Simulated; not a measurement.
# A C vacancy and O started on a C site in diamond C, 63 atoms, charge 0, part 3 of 4

PAW.

## (4) Elastic band between the two sites

Input file in.yaml:

```yaml
crystal:
  lattice:
    - [7.107606, 0.000000, 0.000000]
    - [0.000000, 7.107606, 0.000000]
    - [0.000000, 0.000000, 7.107606]
  atoms:
    - { symbol: C, position: [0.000604, 0.000584, 0.999075] }
    - { symbol: C, position: [0.002880, 0.002840, 0.499804] }
    - { symbol: C, position: [0.998268, 0.500510, 0.000068] }
    - { symbol: C, position: [0.999414, 0.501736, 0.500199] }
    - { symbol: C, position: [0.500529, 0.998281, 0.000085] }
    - { symbol: C, position: [0.501769, 0.999375, 0.500206] }
    - { symbol: C, position: [0.498916, 0.498912, 0.001665] }
    - { symbol: C, position: [0.125360, 0.125335, 0.125568] }
    - { symbol: C, position: [0.125184, 0.125175, 0.624901] }
    - { symbol: C, position: [0.124762, 0.625438, 0.123489] }
    - { symbol: C, position: [0.126293, 0.624003, 0.625429] }
    - { symbol: C, position: [0.625463, 0.124760, 0.123468] }
    - { symbol: C, position: [0.624048, 0.126246, 0.625427] }
    - { symbol: C, position: [0.625338, 0.625334, 0.124909] }
    - { symbol: C, position: [0.249116, 0.249106, 0.999877] }
    - { symbol: C, position: [0.252918, 0.252876, 0.502097] }
    - { symbol: C, position: [0.249981, 0.749655, 0.000735] }
    - { symbol: C, position: [0.255922, 0.743695, 0.500255] }
    - { symbol: C, position: [0.749676, 0.249975, 0.000697] }
    - { symbol: C, position: [0.743752, 0.255823, 0.500221] }
    - { symbol: C, position: [0.750548, 0.750544, 0.000457] }
    - { symbol: C, position: [0.769784, 0.769723, 0.484132] }
    - { symbol: C, position: [0.374018, 0.373999, 0.124764] }
    - { symbol: C, position: [0.364812, 0.364768, 0.638279] }
    - { symbol: C, position: [0.375730, 0.875591, 0.125193] }
    - { symbol: C, position: [0.379413, 0.870255, 0.623908] }
    - { symbol: C, position: [0.875578, 0.375700, 0.125197] }
    - { symbol: C, position: [0.870286, 0.379379, 0.623851] }
    - { symbol: C, position: [0.876189, 0.876173, 0.124195] }
    - { symbol: C, position: [0.876680, 0.876635, 0.623670] }
    - { symbol: C, position: [0.251608, 0.000558, 0.250625] }
    - { symbol: C, position: [0.251518, 0.997822, 0.749496] }
    - { symbol: C, position: [0.251175, 0.499355, 0.249926] }
    - { symbol: C, position: [0.249832, 0.498485, 0.751249] }
    - { symbol: C, position: [0.750387, 0.002693, 0.247700] }
    - { symbol: C, position: [0.749752, 0.000497, 0.748795] }
    - { symbol: C, position: [0.747314, 0.501535, 0.251421] }
    - { symbol: C, position: [0.745592, 0.500136, 0.756179] }
    - { symbol: C, position: [0.376380, 0.125769, 0.376633] }
    - { symbol: C, position: [0.375251, 0.122403, 0.876619] }
    - { symbol: C, position: [0.371064, 0.627840, 0.362998] }
    - { symbol: C, position: [0.373489, 0.623476, 0.877772] }
    - { symbol: C, position: [0.875296, 0.127198, 0.374028] }
    - { symbol: C, position: [0.874693, 0.125595, 0.874515] }
    - { symbol: C, position: [0.876233, 0.628121, 0.374976] }
    - { symbol: C, position: [0.874218, 0.626379, 0.875278] }
    - { symbol: C, position: [0.000564, 0.251585, 0.250608] }
    - { symbol: C, position: [0.997811, 0.251518, 0.749471] }
    - { symbol: C, position: [0.002702, 0.750365, 0.247732] }
    - { symbol: C, position: [0.000536, 0.749730, 0.748798] }
    - { symbol: C, position: [0.499386, 0.251125, 0.249923] }
    - { symbol: C, position: [0.498503, 0.249788, 0.751237] }
    - { symbol: C, position: [0.501551, 0.747320, 0.251378] }
    - { symbol: C, position: [0.500127, 0.745582, 0.756227] }
    - { symbol: C, position: [0.125802, 0.376346, 0.376632] }
    - { symbol: C, position: [0.122408, 0.375236, 0.876605] }
    - { symbol: C, position: [0.127242, 0.875268, 0.374043] }
    - { symbol: C, position: [0.125611, 0.874679, 0.874545] }
    - { symbol: C, position: [0.627822, 0.370997, 0.363052] }
    - { symbol: C, position: [0.623482, 0.373498, 0.877737] }
    - { symbol: C, position: [0.628157, 0.876223, 0.374942] }
    - { symbol: C, position: [0.626367, 0.874223, 0.875291] }
    - { symbol: O, position: [0.611090, 0.611004, 0.648293] }
  symmetry: { detect: false }
kpoints:
  mp_grid: { grid: [1, 1, 1], shift: [0.25, 0.25, 0.25] }
hamiltonian:
  xc: pbesol
scf:
  occupations: { method: fermi_dirac, width: 0.01 }
neb:
  images: 5
  f_tol: 0.06
  max_iterations: 90
  relax_end_points: true
  final_atoms:
    - { symbol: C, position: [0.000604, 0.000584, 0.999075] }
    - { symbol: C, position: [0.002880, 0.002840, 0.499804] }
    - { symbol: C, position: [0.998268, 0.500510, 0.000068] }
    - { symbol: C, position: [0.999414, 0.501736, 0.500199] }
    - { symbol: C, position: [0.500529, 0.998281, 0.000085] }
    - { symbol: C, position: [0.501769, 0.999375, 0.500206] }
    - { symbol: C, position: [0.498916, 0.498912, 0.001665] }
    - { symbol: C, position: [0.125360, 0.125335, 0.125568] }
    - { symbol: C, position: [0.125184, 0.125175, 0.624901] }
    - { symbol: C, position: [0.124762, 0.625438, 0.123489] }
    - { symbol: C, position: [0.126293, 0.624003, 0.625429] }
    - { symbol: C, position: [0.625463, 0.124760, 0.123468] }
    - { symbol: C, position: [0.624048, 0.126246, 0.625427] }
    - { symbol: C, position: [0.625338, 0.625334, 0.124909] }
    - { symbol: C, position: [0.249116, 0.249106, 0.999877] }
    - { symbol: C, position: [0.252918, 0.252876, 0.502097] }
    - { symbol: C, position: [0.249981, 0.749655, 0.000735] }
    - { symbol: C, position: [0.255922, 0.743695, 0.500255] }
    - { symbol: C, position: [0.749676, 0.249975, 0.000697] }
    - { symbol: C, position: [0.743752, 0.255823, 0.500221] }
    - { symbol: C, position: [0.750548, 0.750544, 0.000457] }
    - { symbol: C, position: [0.769784, 0.769723, 0.484132] }
    - { symbol: C, position: [0.374018, 0.373999, 0.124764] }
    - { symbol: C, position: [0.364812, 0.364768, 0.638279] }
    - { symbol: C, position: [0.375730, 0.875591, 0.125193] }
    - { symbol: C, position: [0.379413, 0.870255, 0.623908] }
    - { symbol: C, position: [0.875578, 0.375700, 0.125197] }
    - { symbol: C, position: [0.870286, 0.379379, 0.623851] }
    - { symbol: C, position: [0.876189, 0.876173, 0.124195] }
    - { symbol: C, position: [0.876680, 0.876635, 0.623670] }
    - { symbol: C, position: [0.251608, 0.000558, 0.250625] }
    - { symbol: C, position: [0.251518, 0.997822, 0.749496] }
    - { symbol: C, position: [0.251175, 0.499355, 0.249926] }
    - { symbol: C, position: [0.249832, 0.498485, 0.751249] }
    - { symbol: C, position: [0.750387, 0.002693, 0.247700] }
    - { symbol: C, position: [0.749752, 0.000497, 0.748795] }
    - { symbol: C, position: [0.747314, 0.501535, 0.251421] }
    - { symbol: C, position: [0.745592, 0.500136, 0.756179] }
    - { symbol: C, position: [0.376380, 0.125769, 0.376633] }
    - { symbol: C, position: [0.375251, 0.122403, 0.876619] }
    - { symbol: C, position: [0.371064, 0.627840, 0.362998] }
    - { symbol: C, position: [0.373489, 0.623476, 0.877772] }
    - { symbol: C, position: [0.875296, 0.127198, 0.374028] }
    - { symbol: C, position: [0.874693, 0.125595, 0.874515] }
    - { symbol: C, position: [0.876233, 0.628121, 0.374976] }
    - { symbol: C, position: [0.874218, 0.626379, 0.875278] }
    - { symbol: C, position: [0.000564, 0.251585, 0.250608] }
    - { symbol: C, position: [0.997811, 0.251518, 0.749471] }
    - { symbol: C, position: [0.002702, 0.750365, 0.247732] }
    - { symbol: C, position: [0.000536, 0.749730, 0.748798] }
    - { symbol: C, position: [0.499386, 0.251125, 0.249923] }
    - { symbol: C, position: [0.498503, 0.249788, 0.751237] }
    - { symbol: C, position: [0.501551, 0.747320, 0.251378] }
    - { symbol: C, position: [0.500127, 0.745582, 0.756227] }
    - { symbol: C, position: [0.125802, 0.376346, 0.376632] }
    - { symbol: C, position: [0.122408, 0.375236, 0.876605] }
    - { symbol: C, position: [0.127242, 0.875268, 0.374043] }
    - { symbol: C, position: [0.125611, 0.874679, 0.874545] }
    - { symbol: C, position: [0.627822, 0.370997, 0.363052] }
    - { symbol: C, position: [0.623482, 0.373498, 0.877737] }
    - { symbol: C, position: [0.628157, 0.876223, 0.374942] }
    - { symbol: C, position: [0.626367, 0.874223, 0.875291] }
    - { symbol: O, position: [0.500000, 0.500000, 0.500000] }
```

Run with:

```console
$ dft run in.yaml --threads 4 --pin off --max-ram 38950MiB --runs-dir r --events-out ev --progress --plain --backend cuda --devices 0, --max-vram 37GiB
```

Output:

```text
Pseudopotentials: kind: paw
Functional definition: PBEsol
  exchange = pbesol_x
  correlation = pbesol_c
NEB image 0
Crystal: 63 atoms, lattice volume = 359.062 Å³
Basis set: ecut = 420 eV, 7075 PW (Γ), exchange–correlation on 96×96×96 points (8 copies of the dense FFT grid, shifted against one another)
Bands: 190, of which v1, the nominal top of the filled ones, is band 127 counted from 1 (126 counted from 0)
Symmetry: 1 space group operations
k-points: 1
Non-local potential: C, projectors of the file, l = 0: 2, l = 1: 2, l = 2: 1
Non-local potential: O, projectors of the file, l = 0: 2, l = 1: 2, l = 2: 1
PAW form: soft (Blöchl's): semilocal exchange-correlation on the pseudo side does not see the compensation charge
PAW frozen core: C, regenerated for the run's functional, and the local potential with it (the file was generated under x = pbe(κ = 0.804, μ = 0.2195149727645171), c = pbe(β = 0.06672455060314922))
PAW frozen core: O, regenerated for the run's functional, and the local potential with it (the file was generated under x = pbe(κ = 0.804, μ = 0.2195149727645171), c = pbe(β = 0.06672455060314922))
PAW one-centre angular grid: C, 110 points (default); XC on 64 Gauss nodes
PAW one-centre angular grid: O, 110 points (default); XC on 64 Gauss nodes
Initial density: superposition of atomic densities (neutral atoms: chi_scale 0, normalization atom), corrected by the library's trained network
Initial wavefunctions: pseudopotential atomic-orbital guess
Functional: x = pbesol(κ = 0.804, μ = 0.12345679012345678), c = pbesol(β = 0.046)
SCF iter   1: F=—  HF=-15845.390368 eV  |F-HF|=—  |Δ(HF+E_count)|=         —  Δρ=1.67e-2  dr2=1.60e0  ethr=1.77e-3  ⟨swp⟩=7.0  Hψ=831  notcnv=0  defer=19
preconditioner: auto → Resta (q_TF=auto, 2.575 Å⁻¹)  ε∞=4.4  [insulator: Δε(μ)=0.518 eV  Ē_g=16.887 eV  σ=0.010 eV  W_gap=1.00  n_scr=92 (ndim 8)  ℏωp=31.2 eV  f_vac=0.000  D(μ)=0.00/eV (n_scr^D=0)  ε∞_Penn≈4.4]
SCF iter   2: F=—  HF=-15845.130248 eV  |F-HF|=—  |Δ(HF+E_count)|=   2.60e-1  Δρ=8.13e-3  dr2=4.47e-1  ethr=6.31e-4  ⟨swp⟩=2.0  Hψ=222  notcnv=0  defer=47
[... 8 lines of SCF cycles left out ...]
SCF iter  11: F=—  HF=-15845.031029 eV  |F-HF|=—  |Δ(HF+E_count)|=   2.62e-7  Δρ=1.75e-5  dr2=1.39e-6  ethr=2.50e-9  ⟨swp⟩=2.0  Hψ=143  notcnv=0  defer=57
SCF iter  12: F=-15845.031029 eV  HF=-15845.031029 eV  |F-HF|=2.87e-8  |Δ(HF+E_count)|=   7.10e-8  Δρ=3.08e-6  dr2=3.74e-8  ethr=3.94e-11  ⟨swp⟩=3.0  Hψ=501  notcnv=0
SCF 1 converged in 12 iterations: F = -15845.031029 eV  dr2 = 3.74e-8
NSCF: frozen V_eff on 1 k-points
NEB image 6
[... 7 lines left out ...]
NSCF: frozen V_eff on 1 k-points
NEB end point (image 0): max|allowed force component| = 1.725e-2 eV/Å (the criterion of neb.relax_end_points is 1.200e-2)
NEB end point (image 6): max|allowed force component| = 2.380e0 eV/Å (the criterion of neb.relax_end_points is 1.200e-2)
NEB image 0, for its relaxation
[... 2 lines left out ...]
[... from here the SCF cycle lines were not kept, up to the last twenty ...]
[... 1 line left out ...]
NEB image 0, for its relaxation
[... 1 line left out ...]
NEB image 0
[... 1 line left out ...]
NSCF: frozen V_eff on 1 k-points
NEB end point (image 0): relaxed in 13 SCF iterations, 0.000070 eV lower, largest move of an atom 0.001 Å; not tested for a saddle point
NEB image 6, for its relaxation
[... 1 line left out ...]
NEB image 6, for its relaxation
[... 1 line left out ...]
NEB image 6, for its relaxation
[... 1 line left out ...]
NEB image 6, for its relaxation
[... 1 line left out ...]
NEB image 6, for its relaxation
[... 1 line left out ...]
NEB image 6, for its relaxation
[... 1 line left out ...]
NEB image 6, for its relaxation
[... 1 line left out ...]
NEB image 6, for its relaxation
[... 2 lines left out ...]
NEB image 6, for its relaxation
[... 1 line left out ...]
NEB image 6
[... 1 line left out ...]
NSCF: frozen V_eff on 1 k-points
NEB end point (image 6): relaxed in 98 SCF iterations, 0.897718 eV lower, largest move of an atom 0.219 Å; not tested for a saddle point
NEB image 1
[... 1 line left out ...]
NEB image 2
[... 1 line left out ...]
NEB image 3
[... 1 line left out ...]
NEB image 4
[... 1 line left out ...]
NEB image 5
[... from here on, the SCF cycles and remarks between the steps are left out, and one step in 2 is shown ...]
NEB iter   1: max|band force component| = 1.512e0 eV/Å  barrier→ = 2.4155 eV  barrier← = 2.4155 eV  Δτ_max = 0.0581 Å  (102 SCF iters)
NEB iter   2: max|band force component| = 5.473e-1 eV/Å  barrier→ = 2.0781 eV  barrier← = 2.0781 eV  Δτ_max = 0.0387 Å  (56 SCF iters)
NEB iter   4: max|band force component| = 8.313e-2 eV/Å  barrier→ = 1.9837 eV  barrier← = 1.9838 eV  CI = image 3  Δτ_max = 0.0073 Å  (48 SCF iters)
NEB iter   6: max|band force component| = 5.620e-1 eV/Å  barrier→ = 1.9741 eV  barrier← = 1.9741 eV  CI = image 3  Δτ_max = 0.0173 Å  (59 SCF iters)
NEB iter   8: max|band force component| = 7.751e-1 eV/Å  barrier→ = 1.9652 eV  barrier← = 1.9653 eV  CI = image 3  Δτ_max = 0.0173 Å  (52 SCF iters)
NEB iter  10: max|band force component| = 1.620e0 eV/Å  barrier→ = 1.9490 eV  barrier← = 1.9490 eV  CI = image 3  Δτ_max = 0.0691 Å  (61 SCF iters)
NEB iter  12: max|band force component| = 1.246e0 eV/Å  barrier→ = 1.8769 eV  barrier← = 1.8769 eV  CI = image 3  Δτ_max = 0.1382 Å  (61 SCF iters)
NEB iter  14: max|band force component| = 9.392e-1 eV/Å  barrier→ = 1.8216 eV  barrier← = 1.8217 eV  CI = image 3  Δτ_max = 0.0698 Å  (45 SCF iters)
NEB iter  16: max|band force component| = 1.422e0 eV/Å  barrier→ = 1.8102 eV  barrier← = 1.8102 eV  CI = image 3  Δτ_max = 0.0698 Å  (47 SCF iters)
NEB iter  18: max|band force component| = 5.411e-1 eV/Å  barrier→ = 1.8079 eV  barrier← = 1.8080 eV  CI = image 3  Δτ_max = 0.0699 Å  (45 SCF iters)
NEB iter  20: max|band force component| = 4.316e-1 eV/Å  barrier→ = 1.8079 eV  barrier← = 1.8079 eV  CI = image 3  Δτ_max = 0.0541 Å  (46 SCF iters)
NEB iter  22: max|band force component| = 9.171e-2 eV/Å  barrier→ = 1.8079 eV  barrier← = 1.8079 eV  CI = image 3  Δτ_max = 0.0084 Å  (34 SCF iters)
NEB iter  24: max|band force component| = 5.536e-2 eV/Å  barrier→ = 1.8079 eV  barrier← = 1.8079 eV  CI = image 3  CI's point: of a kind that is not told: behind the lead the path alone was read, along which the energy falls (a new band under neb.order_check: true reads the order)  Δτ_max = 0.0000 Å  (246 SCF iters)
SCF converged after 7 iterations
Free energy (F): -15843.223189 eV
Harris-Foulkes:  -15843.223189 eV  (|F-HF|=3.64e-12)
Internal energy: -15843.223189 eV  (E = F + TS)
E sigma→0 (E₀):  -15843.223189 eV
Entropy (-TS):   -0.000000 eV (-0.000 meV/atom)
Fermi energy:    14.461783 eV
--- Per-component energies (eV) ---
  E_band       = 1043.876608
  E_kinetic    = 5881.223001
  E_local      = -4138.777109  (includes V_loc(G=0)·N_el)
  E_nonlocal   = 1709.495939
  E_hartree    = 937.183092
  E_xc         = -3072.261561
  E_vxc        = -3828.303292  (∫ρ·V_xc dr)
  E_paw        = -6061.308592  (= ΣΔE_a)
  E_vpaw       = -454.130862  (= ΣTr[D̂ρ^β])
  E_aug_tail   = 0.002745  (compensation charges beyond the density's cutoff)
  E_ewald      = -11100.124223
  E_core_change = 1.343519  (= ΣΔE_core)
  E_smearing   = -0.000000  (= −TS)
  E_closure    = 0.000000  (closes the sum)
  Σ components = -15843.223189   (vs F -15843.223189, Δ=0.00e0)
--- Forces (eV/Å), atoms counted from 1 ---
  atom   1  C      0.00001290    -0.00001398    -0.00000048
  atom   2  C      0.00001994    -0.00001056    -0.00001008
[... 19 atoms left out ...]
  atom  22  C      0.00022579    -0.00004247     0.00003593
[... 1 atom left out ...]
  atom  24  C      0.00004323     0.00009493    -0.00001081
[... 1 atom left out ...]
  atom  26  C     -0.00012462     0.00015837     0.00004292
[... 11 atoms left out ...]
  atom  38  C      0.00013052     0.00001788     0.00000817
[... 2 atoms left out ...]
  atom  41  C     -0.00000138     0.00003680     0.00003312
  atom  42  C     -0.00009930     0.00005827     0.00013401
[... 2 atoms left out ...]
  atom  45  C     -0.00002862     0.00002144     0.00005165
[... 8 atoms left out ...]
  atom  54  C     -0.00007601    -0.00026680    -0.00025613
[... 4 atoms left out ...]
  atom  59  C     -0.00017957     0.00013398     0.00008306
  atom  60  C     -0.00004978     0.00002567    -0.00000974
  atom  61  C     -0.00007576    -0.00012719     0.00006580
[... 1 atom left out ...]
  atom  63  O      0.00032756    -0.00009927    -0.00024137
  max |Σ_I F_I| component: 6.54e-7 eV/Å
--- Band table (eV) ---
[... 1 line left out ...]
--- NEB band (7 images, 24 band iterations, 1669 SCF iterations, 111 more in tests of the images' electronic states and relaxations of end points) ---
  forward barrier  = 1.807910 eV
  backward barrier = 1.807928 eV
  lagrangian_above_aufbau_ev (what the smearing adds, to first order; not taken off the barriers): saddle image -0.000000 eV, end points -0.001787 and -0.001715 eV
  climbing image's point = of a kind that is not told: behind the lead the path alone was read, along which the energy falls (a new band under neb.order_check: true reads the order) (curvature along the path: -10.04 eV/Å²)
  energies are F+E_penalty+E_count in eV, relative to image 0
  image     s (Å)  Δ vs image 0  max|band force component| (eV/Å)
      0    0.0000      0.000000                                 —
      1    0.5739      0.381745                          5.536e-2
      2    1.1519      0.368061                          1.086e-2
  *   3    1.7315      1.807910                          2.893e-4
      4    2.3097      0.372214                          4.546e-3
      5    2.8877      0.378305                          8.641e-3
      6    3.4657     -0.000018                                 —
  climbing-image geometry (image 3):
  cell:  # Å, volume = 359.0625 Å³
    - [7.107606, 0.0, 0.0]
    - [0.0, 7.107606, 0.0]
    - [0.0, 0.0, 7.107606]
  atoms:
    - { symbol: C, position: [0.000398183445268257, -0.0006840982330735888, 0.9999021981809779] }
    - { symbol: C, position: [0.0005778867351857722, 0.001188769854453288, 0.49916195457746965] }
[... 19 atoms left out ...]
    - { symbol: C, position: [0.7632313614920565, 0.7585796419227424, 0.4913346738934096] }
[... 1 atom left out ...]
    - { symbol: C, position: [0.3668156308556588, 0.3621621905372472, 0.6338206848545931] }
[... 13 atoms left out ...]
    - { symbol: C, position: [0.764091448982014, 0.4932566930165562, 0.7597386131518502] }
[... 2 atoms left out ...]
    - { symbol: C, position: [0.37565797833139036, 0.6397905338782871, 0.3832633558496178] }
[... 3 atoms left out ...]
    - { symbol: C, position: [0.8740136453200733, 0.6231961883313896, 0.3770439949004596] }
[... 8 atoms left out ...]
    - { symbol: C, position: [0.4856053606299, 0.7497391733637434, 0.7418941032331213] }
[... 4 atoms left out ...]
    - { symbol: C, position: [0.6321399035034546, 0.3613025797326956, 0.36541613788536265] }
    - { symbol: C, position: [0.6269341041272694, 0.37822606329298775, 0.8727850489428999] }
[... 2 atoms left out ...]
    - { symbol: O, position: [0.5251988195023379, 0.6001968758117242, 0.5625793149457955] }
```

It took 4.3 min on 1 × NVIDIA H100 80GB HBM3 with 4 threads of AMD EPYC 7R13, shared host; peak host memory 1.3 GiB.

Images of the final band:

| image | path (Å) | energy (eV) | O63: x | y | z (Å) |
| --- | --- | --- | --- | --- | --- |
| 0 | 0.00 | 0.000 | 4.343 | 4.343 | 4.608 |
| 1 | 0.57 | 0.382 | 4.519 | 4.651 | 4.512 |
| 2 | 1.15 | 0.368 | 4.154 | 4.517 | 4.207 |
| 3 | 1.73 | 1.808 | 3.733 | 4.266 | 3.999 |
| 4 | 2.31 | 0.372 | 3.483 | 3.846 | 3.790 |
| 5 | 2.89 | 0.378 | 3.349 | 3.485 | 3.490 |
| 6 | 3.47 | 0.000 | 3.656 | 3.656 | 3.390 |

At the highest image the nearest atoms to O63 are C54 at 1.68 Å, C41 at 1.68 Å, C22 at 2.09 Å, C24 at 2.09 Å, C26 at 2.32 Å.

The barrier read from these images is 1.81 eV, at the single k point (¼, ¼, ¼) in a cell of 63 atoms; the order of the top was left open.

(Part 3 of 4 ends here.)
